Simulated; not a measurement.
# CdIn: the cost of one run

Computed with an electronic-structure code (DFT PBE, scalar-relativistic, plane waves, PAW, unless a step's input says otherwise).

**1. Starting point**

Symmetry: P-6m2, No. 187, hexagonal system. Conventional cell: a = 3.140 Å, b = 3.140 Å, c = 5.772 Å, α = 90.00°, β = 90.00°, γ = 120.00°. Cd (site symmetry -6m2) has 6 Cd at 3.14 Å and 6 In at 3.41 Å as nearest neighbours. In (site symmetry -6m2) has 6 In at 3.14 Å and 6 Cd at 3.41 Å as nearest neighbours.

Coordinates:

```
CELL_PARAMETERS angstrom
3.14011 0.00000 0.00000
-1.57006 2.71942 0.00000
0.00000 0.00000 5.77185
ATOMIC_POSITIONS crystal
Cd 0.00000 0.00000 0.50000
In 0.66667 0.33333 0.00000
```

The structure comes from the Materials Project (structure only).

**2. The base run**

The input, input.yaml:

```yaml
crystal:
  lattice:
    - [3.1401147899, 0.0, 0.0]
    - [-1.570057395, 2.7194191789, 0.0]
    - [0.0, 0.0, 5.77184797]
  atoms:
    - { symbol: Cd, position: [0.0, 0.0, 0.5] }
    - { symbol: In, position: [0.66666667, 0.33333333, 0.0] }
basis:
  ecutwfc: 420
  fft_grid_basis: typed
kpoints:
  mp_grid: { grid: [12, 12, 6] }
hamiltonian:
  xc: pbe
  pseudopotentials: { kind: paw }
scf:
  occupations: { method: gaussian, width: 0.05 }
output:
  forces: true
  stress: true
  eigenvalues: true
  bader: true
  write_density: true
  volumetric_format: npy
  elf: true
```

The run is started by

```sh
$ dft run input.yaml --threads 1 --pin off --max-ram 2560MiB --backend cpu --events-out ev --progress --plain --runs-dir out
```

**Question.** How long does this run take on 1 thread of Arm Neoverse N1, shared host, and how much memory does it need?

About 22 s, with a peak of 0.38 GiB.
